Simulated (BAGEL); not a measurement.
# [C2H3BCl2]+ (SMILES [CH2][CH+]B(Cl)Cl) at UHF/STO-3G (density fitting with qzvpp-jkfit)

What is the vertical doublet–quartet gap of [C2H3BCl2]+ at UHF/STO-3G (density fitting with qzvpp-jkfit)? 

The results are computed with BAGEL 1.2.2.

1 further run of the same task is left out (set aside as unsound or not needed). Runs told in other sessions of the task aren't counted.

## (1) The structure to begin with

[C2H3BCl2]+: 8 atoms, total charge +1, spin state doublet. As SMILES, `[CH2][CH+]B(Cl)Cl`. The shape is that of a GFN2-xTB optimisation. This is one conformer, not always the lowest.

Bond lengths: C1–C2 1.308 Å, C2–B3 1.630 Å, B3–Cl4 1.691 Å, B3–Cl5 1.674 Å, C1–H6 1.088 Å, C1–H7 1.081 Å, C2–H8 1.087 Å. Angles: C1–C2–B3 126.2°, C2–B3–Cl4 111.9°, C2–B3–Cl5 118.9°, Cl4–B3–Cl5 129.2°, C1–C2–H8 122.9°, B3–C2–H8 110.9°, C2–C1–H6 120.7°, C2–C1–H7 125.8°, H6–C1–H7 113.4°.

## (2) The energy at UHF/STO-3G (density fitting with qzvpp-jkfit)

File input.json:

```json
{ "bagel" : [

{
  "title" : "molecule",
  "basis" : "sto-3g",
  "df_basis" : "qzvpp-jkfit",
  "angstrom" : "true",
  "geometry" : [
    { "atom" : "C", "xyz" : [    0.032910,   -0.814150,    1.031200 ] },
    { "atom" : "C", "xyz" : [    0.068300,    0.333400,    0.405360 ] },
    { "atom" : "B", "xyz" : [   -0.059630,    0.556770,   -1.204350 ] },
    { "atom" : "Cl", "xyz" : [   -1.513670,   -0.055230,   -1.812130 ] },
    { "atom" : "Cl", "xyz" : [    1.174130,    1.349160,   -2.011460 ] },
    { "atom" : "H", "xyz" : [    0.262120,   -0.875990,    2.093370 ] },
    { "atom" : "H", "xyz" : [   -0.175380,   -1.774730,    0.580170 ] },
    { "atom" : "H", "xyz" : [    0.211220,    1.280770,    0.917840 ] }
  ]
},
{ "title" : "uhf", "charge" : 1, "nopen" : 1 },
{ "title" : "print", "file" : "orbitals.molden", "orbitals" : "true" }

]}
```

Command:

```bash
$ BAGEL_NUM_THREADS=1 BAGEL input.json > input.out
```

Log:

```text
* using 1 threads per process

  ===============================================================
  ===============================================================

  *** Geometry ***

  { "atom" : "C", "xyz" : [      0.062191,     -1.538521,      1.948686 ] },
  { "atom" : "C", "xyz" : [      0.129068,      0.630035,      0.766019 ] },
  { "atom" : "B", "xyz" : [     -0.112684,      1.052143,     -2.275892 ] },
  { "atom" : "Cl", "xyz" : [     -2.860422,     -0.104370,     -3.424429 ] },
  { "atom" : "Cl", "xyz" : [      2.218784,      2.549543,     -3.801109 ] },
  { "atom" : "H", "xyz" : [      0.495335,     -1.655381,      3.955896 ] },
  { "atom" : "H", "xyz" : [     -0.331420,     -3.353754,      1.096362 ] },
  { "atom" : "H", "xyz" : [      0.399148,      2.420305,      1.734466 ] },

  Number of auxiliary basis functions:      535

  Since a DF basis is specified, we compute 2- and 3-index integrals:
    o Being stored without compression. Storage requirement is 0.006 GB

  Number of basis functions:       36
  Number of electrons      :       54

    * METHOD: MOLECULE                             0.21

  *** Open-shell HF ***

  === Nuclear Repulsion ===
   233.9114796543

      * DIIS with orbital gradients will be used.

  === UHF iteration (sto-3g) ===
      0      -1009.65835903          0.03243574           0.08
      1      -1009.80420455          0.01057194           0.07
      2      -1009.81780870          0.00378163           0.07
      3      -1009.81980119          0.00086408           0.07
      4      -1009.82025939          0.00051313           0.07
      5      -1009.82045429          0.00036699           0.07
      6      -1009.82062935          0.00015355           0.07
      7      -1009.82065583          0.00008430           0.07
      8      -1009.82066670          0.00003921           0.07
      9      -1009.82066854          0.00002175           0.07
     10      -1009.82066909          0.00000961           0.07
     11      -1009.82066917          0.00000384           0.07
     12      -1009.82066919          0.00000140           0.07
     13      -1009.82066919          0.00000051           0.06
     14      -1009.82066919          0.00000026           0.06
     15      -1009.82066919          0.00000014           0.06
     16      -1009.82066919          0.00000008           0.06
     17      -1009.82066919          0.00000004           0.06
     18      -1009.82066919          0.00000003           0.06
     19      -1009.82066919          0.00000001           0.06
     20      -1009.82066919          0.00000001           0.06
    * SCF iteration converged.

    * S^2 (UHF) is 0.7577

    * Permanent dipole moment:
           (   -0.326975,     0.974655,    -3.184045) a.u.

    * METHOD: UHF                                  1.50

    * METHOD: PRINT                                0.00

  ===============================================================
```

Run time: 1.9 s. Hardware: 1 thread of Arm Neoverse V2, shared host; peak memory 0.083 GiB.

## (3) The quartet at the same level

File input.json:

```json
{ "bagel" : [

{
  "title" : "molecule",
  "basis" : "sto-3g",
  "df_basis" : "qzvpp-jkfit",
  "angstrom" : true,
  "geometry" : [
    { "atom" : "C", "xyz" : [       0.032910,      -0.814150,       1.031200 ] },
    { "atom" : "C", "xyz" : [       0.068300,       0.333400,       0.405360 ] },
    { "atom" : "B", "xyz" : [      -0.059630,       0.556770,      -1.204350 ] },
    { "atom" : "Cl", "xyz" : [      -1.513670,      -0.055230,      -1.812130 ] },
    { "atom" : "Cl", "xyz" : [       1.174130,       1.349160,      -2.011460 ] },
    { "atom" : "H", "xyz" : [       0.262120,      -0.875990,       2.093370 ] },
    { "atom" : "H", "xyz" : [      -0.175380,      -1.774730,       0.580170 ] },
    { "atom" : "H", "xyz" : [       0.211220,       1.280770,       0.917840 ] }
  ]
},

{
  "title" : "uhf",
  "charge" : 1,
  "nopen" : 3
},

{
  "title" : "print",
  "file" : "orbitals.molden",
  "orbitals" : true
}

]}
```

Command:

```bash
$ BAGEL_NUM_THREADS=1 BAGEL input.json > input.out
```

Log:

```text
* using 1 threads per process

  ===============================================================
  ===============================================================

  *** Geometry ***

  { "atom" : "C", "xyz" : [      0.062191,     -1.538521,      1.948686 ] },
  { "atom" : "C", "xyz" : [      0.129068,      0.630035,      0.766019 ] },
  { "atom" : "B", "xyz" : [     -0.112684,      1.052143,     -2.275892 ] },
  { "atom" : "Cl", "xyz" : [     -2.860422,     -0.104370,     -3.424429 ] },
  { "atom" : "Cl", "xyz" : [      2.218784,      2.549543,     -3.801109 ] },
  { "atom" : "H", "xyz" : [      0.495335,     -1.655381,      3.955896 ] },
  { "atom" : "H", "xyz" : [     -0.331420,     -3.353754,      1.096362 ] },
  { "atom" : "H", "xyz" : [      0.399148,      2.420305,      1.734466 ] },

  Number of auxiliary basis functions:      535

  Since a DF basis is specified, we compute 2- and 3-index integrals:
    o Being stored without compression. Storage requirement is 0.006 GB

  Number of basis functions:       36
  Number of electrons      :       54

    * METHOD: MOLECULE                             0.18

  *** Open-shell HF ***

  === Nuclear Repulsion ===
   233.9114796543

      * DIIS with orbital gradients will be used.

  === UHF iteration (sto-3g) ===
      0      -1009.44972924          0.02857887           0.06
      1      -1009.58972625          0.01269301           0.05
      2      -1009.61372110          0.00517575           0.05
      3      -1009.61965825          0.00177678           0.05
      4      -1009.62346255          0.00089910           0.05
      5      -1009.62465778          0.00034662           0.05
      6      -1009.62483633          0.00017518           0.05
      7      -1009.62487184          0.00010427           0.05
      8      -1009.62488742          0.00005306           0.05
      9      -1009.62489168          0.00002793           0.05
     10      -1009.62489276          0.00001452           0.05
     11      -1009.62489307          0.00001091           0.05
     12      -1009.62489327          0.00000718           0.05
     13      -1009.62489340          0.00000430           0.05
     14      -1009.62489344          0.00000184           0.05
     15      -1009.62489345          0.00000068           0.06
     16      -1009.62489345          0.00000037           0.07
     17      -1009.62489345          0.00000018           0.07
     18      -1009.62489345          0.00000010           0.07
     19      -1009.62489345          0.00000006           0.07
     20      -1009.62489345          0.00000003           0.07
     21      -1009.62489345          0.00000002           0.07
     22      -1009.62489345          0.00000001           0.07
    * SCF iteration converged.

    * S^2 (UHF) is 3.7741

    * Permanent dipole moment:
           (   -0.094380,     0.095094,    -1.200883) a.u.

    * METHOD: UHF                                  1.45

    * METHOD: PRINT                                0.00

  ===============================================================
```

Run time: 1.8 s. Hardware: 1 thread of Arm Neoverse V2, shared host; peak memory 0.083 GiB.

## (4) Summary of results

Level: UHF/STO-3G (density fitting with qzvpp-jkfit).

```
                                        quantity           value
                           doublet: total energy  -1009.82067 Eh
                                   doublet: ⟨S²⟩           0.758
                           quartet: total energy  -1009.62489 Eh
                                   quartet: ⟨S²⟩           3.774
vertical energy of the quartet above the doublet        5.327 eV
```

What this shows: At this shape the quartet lies 5.33 eV (514 kJ/mol) above the doublet. In a minimal basis such a difference can be off by several eV, whatever the method.
